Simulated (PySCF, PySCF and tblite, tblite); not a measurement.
**C₆H₁₃N: a path driven as pyramidal inversion, and NMR exchange**

Aim: the barrier and rate of pyramidal inversion in C₆H₁₃N (`CCCC1CNC1`), and what it does to NMR lines.

Programs: PySCF 2.14.0 with density-fitted response routines of our own, and tblite 0.8.0. All values are computed, except where a source is named. Atoms count from 0 throughout.

## 1. The molecule as given

20 atoms, charge 0, multiplicity 1; geometry from: force field or distance geometry start.

Bonds of the start (Å): C0–C1 1.53, C0–H7 1.10, C0–H8 1.09, C0–H9 1.08, C1–C2 1.53, C1–H10 1.10, C1–H11 1.08, C2–C3 1.53, C2–H12 1.11, C2–H13 1.09, C3–C4 1.56, C3–C6 1.54, C3–H14 1.09, C4–H15 1.10, C4–H16 1.09, C4–N5 1.49, C6–H18 1.08, C6–H19 1.10, N5–C6 1.49, N5–H17 1.01.

## 2. GFN2-xTB relaxation, start minimum

Job settings and geometry (Å):

```
{"job": {"xc": "GFN2-xTB", "basis": "xTB", "kind": "relax"}, "charge": 0, "multiplicity": 1}
C      2.917200     0.434300    -0.001200
C      1.534400     0.163700    -0.608300
C      0.548500    -0.285100     0.472800
C     -0.815000    -0.566200    -0.170200
C     -1.984000    -0.837700     0.824900
N     -2.866500    -0.103500    -0.123700
C     -1.674300     0.632300    -0.620900
H      2.861500     1.239900     0.751400
H      3.320800    -0.461200     0.481600
H      3.603200     0.749200    -0.777800
H      1.627900    -0.619300    -1.368800
H      1.172300     1.058900    -1.101600
H      0.442900     0.498200     1.246700
H      0.914000    -1.185000     0.966900
H     -0.746200    -1.348100    -0.929600
H     -1.888800    -0.349600     1.808400
H     -2.246900    -1.882900     0.969400
H     -3.571700     0.473900     0.321300
H     -1.677800     0.831200    -1.686300
H     -1.476500     1.567600    -0.074800
```

The run is started by

```bash
OMP_NUM_THREADS=1 python ens_run.py task.json out
```

This one command runs the whole study; its stages follow in the order run.

The log of the run:

```text
step      E/eV     max force
  0    -608.71975    1.604
  1    -608.78032    0.628
  2    -608.80104    0.486
  3    -608.81311    0.210
  4    -608.81718    0.176
  5    -608.82079    0.157
  6    -608.82350    0.177
  7    -608.82586    0.142
  8    -608.82775    0.148
  9    -608.82944    0.111
 10    -608.83094    0.085
 11    -608.83222    0.092
 12    -608.83329    0.096
 13    -608.83437    0.107
 14    -608.83573    0.127
 15    -608.83743    0.143
 16    -608.83922    0.134
 17    -608.84095    0.100
 18    -608.84273    0.103
 19    -608.84475    0.117
 20    -608.84693    0.115
 21    -608.84866    0.084
 22    -608.84975    0.071
 23    -608.85066    0.064
 24    -608.85144    0.059
 25    -608.85201    0.052
 26    -608.85245    0.045
 27    -608.85291    0.048
 28    -608.85341    0.055
 29    -608.85388    0.057
 30    -608.85421    0.037
 31    -608.85445    0.038
 32    -608.85468    0.045
 33    -608.85488    0.036
 34    -608.85501    0.024
 35    -608.85510    0.018
 36    -608.85518    0.022
 37    -608.85528    0.027
 38    -608.85538    0.024
 39    -608.85546    0.019
 40    -608.85554    0.020
 41    -608.85563    0.024
 42    -608.85572    0.027
 43    -608.85581    0.023
 44    -608.85589    0.019
 45    -608.85598    0.020
 46    -608.85608    0.028
 47    -608.85619    0.026
 48    -608.85630    0.021
 49    -608.85640    0.025
 50    -608.85650    0.022
 51    -608.85658    0.016
 52    -608.85663    0.016
 53    -608.85666    0.013
 54    -608.85669    0.014
 55    -608.85672    0.013
 56    -608.85674    0.011
 57    -608.85677    0.013
 58    -608.85680    0.016
 59    -608.85683    0.016
 60    -608.85685    0.013
 61    -608.85688    0.013
 62    -608.85690    0.011
 63    -608.85692    0.009
 64    -608.85693    0.006
 65    -608.85694    0.005
 66    -608.85694    0.007
 67    -608.85695    0.008
 68    -608.85696    0.008
 69    -608.85697    0.008
 70    -608.85698    0.010
 71    -608.85700    0.011
 72    -608.85702    0.011
 73    -608.85704    0.012
 74    -608.85706    0.012
 75    -608.85709    0.014
 76    -608.85712    0.015
 77    -608.85715    0.013
 78    -608.85717    0.009
 79    -608.85718    0.009
 80    -608.85720    0.013
 81    -608.85723    0.014
 82    -608.85725    0.012
 83    -608.85727    0.013
 84    -608.85729    0.013
 85    -608.85732    0.014
 86    -608.85734    0.012
 87    -608.85736    0.007
 88    -608.85737    0.007
 89    -608.85737    0.007
 90    -608.85738    0.006
 91    -608.85739    0.004
 92    -608.85739    0.002
```

The energy fell by 0.138 eV, and the atoms moved 0.15 Å (root mean square).

## 3. Relaxed scan, inversion

Job settings and geometry (Å):

```
{"job": {"xc": "GFN2-xTB", "basis": "xTB", "coordinate": [["t", [17, 4, 6, 5], 0.3333333333333333], ["t", [4, 6, 17, 5], 0.3333333333333333], ["t", [6, 17, 4, 5], 0.3333333333333333]], "kind": "drive"}, "charge": 0, "multiplicity": 1}
C      2.894112     0.480273     0.030810
C      1.545493     0.150196    -0.596861
C      0.521234    -0.278892     0.452261
C     -0.830309    -0.587886    -0.168627
C     -1.997499    -0.886927     0.787906
N     -2.840497     0.036965     0.025506
C     -1.675565     0.598910    -0.662629
H      2.792801     1.290503     0.749851
H      3.296307    -0.387735     0.548936
H      3.607105     0.786020    -0.731284
H      1.670150    -0.653107    -1.326293
H      1.167433     1.024910    -1.130478
H      0.408836     0.516718     1.193649
H      0.884577    -1.168693     0.973404
H     -0.726126    -1.357188    -0.934287
H     -1.786960    -0.580452     1.819455
H     -2.386423    -1.907224     0.791492
H     -3.398298     0.686942     0.567655
H     -1.825994     0.686574    -1.740503
H     -1.325527     1.560770    -0.269622
```

The log of the run:

```text
point  coordinate     E/eV
  0    -29.400     -608.81128
  1    -20.100     -608.71770
  2    -10.200     -608.63637
  3     -0.000     -608.60529
  4     10.000     -608.63006
  5     20.000     -608.71231
  6     29.300     -608.80382
  7     37.500     -608.84915
```

The highest point is number 3, 4.8 kcal/mol above the first.

## 4. Nudged elastic band, leg 1

Changed since step 3:

```diff
@@ -1,2 +1,2 @@
-{"job": {"xc": "GFN2-xTB", "basis": "xTB", "coordinate": [["t", [17, 4, 6, 5], 0.3333333333333333], ["t", [4, 6, 17, 5], 0.3333333333333333], ["t", [6, 17, 4, 5], 0.3333333333333333]], "kind": "drive"}, "charge": 0, "multiplicity": 1}
+{"job": {"xc": "GFN2-xTB", "basis": "xTB", "kind": "neb"}, "charge": 0, "multiplicity": 1}
 C      2.894112     0.480273     0.030810
```

The log of the run:

```text
image   E - E0 / eV
  0       0.0000
  1       0.0958
  2       0.2533
  3       0.1099
  4       0.0128
  5       0.0083
  6       0.0072
```

The highest point is number 2, 5.8 kcal/mol above the first.

## 5. Saddle search, leg 1

Job settings and geometry (Å):

```
{"job": {"xc": "GFN2-xTB", "basis": "xTB", "kind": "saddle"}, "charge": 0, "multiplicity": 1}
C      2.896717     0.481426     0.012059
C      1.546929     0.150926    -0.612823
C      0.524211    -0.274362     0.439281
C     -0.830355    -0.579000    -0.177755
C     -1.983297    -0.880158     0.803401
N     -2.690799     0.229332     0.237568
C     -1.656163     0.628992    -0.669119
H      2.796668     1.293905     0.728538
H      3.298648    -0.385049     0.532938
H      3.609071     0.783681    -0.752009
H      1.670467    -0.653879    -1.341193
H      1.169042     1.024574    -1.147765
H      0.413427     0.520361     1.180239
H      0.887161    -1.166164     0.957239
H     -0.724238    -1.348460    -0.943682
H     -1.716274    -0.754357     1.863467
H     -2.461117    -1.861999     0.680996
H     -3.617413     0.569933     0.380680
H     -1.924517     0.613540    -1.734466
H     -1.208170     1.606757    -0.437593
```

The log of the run:

```text
step      E/eV     max force
  0    -608.60405   0.0570
  1    -608.60623   0.1122
  2    -608.60517   0.0297
  3    -608.60628   0.0419
  4    -608.60656   0.0488
  5    -608.60659   0.0051
  6    -608.60660   0.0000
lowest wavenumbers (cm-1): -646.2 76.7 99.9 127.7 192.1 234.2
```

Point group C1; 1 imaginary mode, 646i cm⁻¹, carried by H17, N5. Steps downhill from it reached both ends.

## 6. Shieldings, start: PBE0/pcSseg-1

Job settings and geometry (Å):

```
{"job": {"kind": "nmr", "xc": "PBE0", "basis": "pcSseg-1", "pop": false}, "charge": 0, "multiplicity": 1}
C      2.894112     0.480273     0.030810
C      1.545493     0.150196    -0.596861
C      0.521234    -0.278892     0.452261
C     -0.830309    -0.587886    -0.168627
C     -1.997499    -0.886927     0.787906
N     -2.840497     0.036965     0.025506
C     -1.675565     0.598910    -0.662629
H      2.792801     1.290503     0.749851
H      3.296307    -0.387735     0.548936
H      3.607105     0.786020    -0.731284
H      1.670150    -0.653107    -1.326293
H      1.167433     1.024910    -1.130478
H      0.408836     0.516718     1.193649
H      0.884577    -1.168693     0.973404
H     -0.726126    -1.357188    -0.934287
H     -1.786960    -0.580452     1.819455
H     -2.386423    -1.907224     0.791492
H     -3.398298     0.686942     0.567655
H     -1.825994     0.686574    -1.740503
H     -1.325527     1.560770    -0.269622
```

The log of the run:

```text
coarse grid: 15640 points
cycle   1  E = -290.6962682120  dE =  7.306e-01  |g| = 4.323e-01  |ddm| = 3.782e+00
cycle   2  E = -290.6877527606  dE =  8.515e-03  |g| = 4.890e-01  |ddm| = 8.714e-01
cycle   3  E = -290.7469190274  dE = -5.917e-02  |g| = 4.571e-02  |ddm| = 4.599e-01
cycle   4  E = -290.7472298247  dE = -3.108e-04  |g| = 2.162e-02  |ddm| = 4.375e-02
cycle   5  E = -290.7473220343  dE = -9.221e-05  |g| = 5.911e-03  |ddm| = 1.888e-02
cycle   6  E = -290.7473292797  dE = -7.245e-06  |g| = 9.868e-04  |ddm| = 5.806e-03
final grid: 148080 points
cycle   7  E = -290.7895541592  dE = -4.968e-05  |g| = 9.891e-03  |ddm| = 3.396e-02
cycle   8  E = -290.7895456985  dE =  8.461e-06  |g| = 1.156e-02  |ddm| = 1.940e-02
cycle   9  E = -290.7895796697  dE = -3.397e-05  |g| = 4.878e-04  |ddm| = 1.047e-02
cycle  10  E = -290.7895797115  dE = -4.178e-08  |g| = 2.183e-04  |ddm| = 5.645e-04
cycle  11  E = -290.7895797220  dE = -1.051e-08  |g| = 4.255e-05  |ddm| = 1.948e-04
cycle  12  E = -290.7895797224  dE = -3.760e-10  |g| = 1.288e-05  |ddm| = 4.778e-05
converged SCF energy = -290.7895797224

GIAO shielding tensors (ppm)
atom      isotropic    diamagn.    paramagn.     s11        s22        s33       span
  0 C      169.691     244.913     -75.222    158.357    162.833    187.882     29.525
  1 C      162.125     247.773     -85.649    148.529    165.596    172.250     23.721
  2 C      143.210     248.218    -105.008    123.436    139.247    166.947     43.510
  3 C      150.198     244.879     -94.680    135.912    153.395    161.289     25.377
  4 C      129.906     248.639    -118.733    108.227    120.918    160.572     52.345
  5 N      242.249     323.435     -81.186    193.060    259.497    274.190     81.130
  6 C      129.342     247.740    -118.398    111.083    118.404    158.538     47.455
  7 H       30.877      29.162       1.714     26.589     29.283     36.759     10.170
  8 H       30.805      28.632       2.174     26.720     28.907     36.790     10.070
  9 H       30.477      27.182       3.296     25.807     27.688     37.937     12.131
 10 H       30.681      31.873      -1.193     25.347     30.633     36.062     10.716
 11 H       30.559      32.539      -1.980     25.509     31.675     34.492      8.983
 12 H       30.522      33.450      -2.928     26.554     31.233     33.780      7.225
 13 H       30.250      32.709      -2.459     26.309     30.201     34.242      7.933
 14 H       29.129      31.957      -2.829     25.024     29.595     32.766      7.742
 15 H       28.239      31.455      -3.216     25.399     27.999     31.319      5.921
 16 H       27.911      29.447      -1.536     24.274     26.143     33.316      9.043
 17 H       31.564      32.075      -0.511     24.544     28.672     41.476     16.933
 18 H       27.891      30.425      -2.534     23.873     27.044     32.755      8.882
 19 H       28.305      32.210      -3.905     25.024     28.725     31.165      6.141
```

It took 23 s on 1 thread of Arm Neoverse V1, shared host; peak memory 0.85 GiB.

This run: HOMO -6.22 eV, LUMO 1.52 eV; dipole 1.34 D.

[end of part 1 of 2]
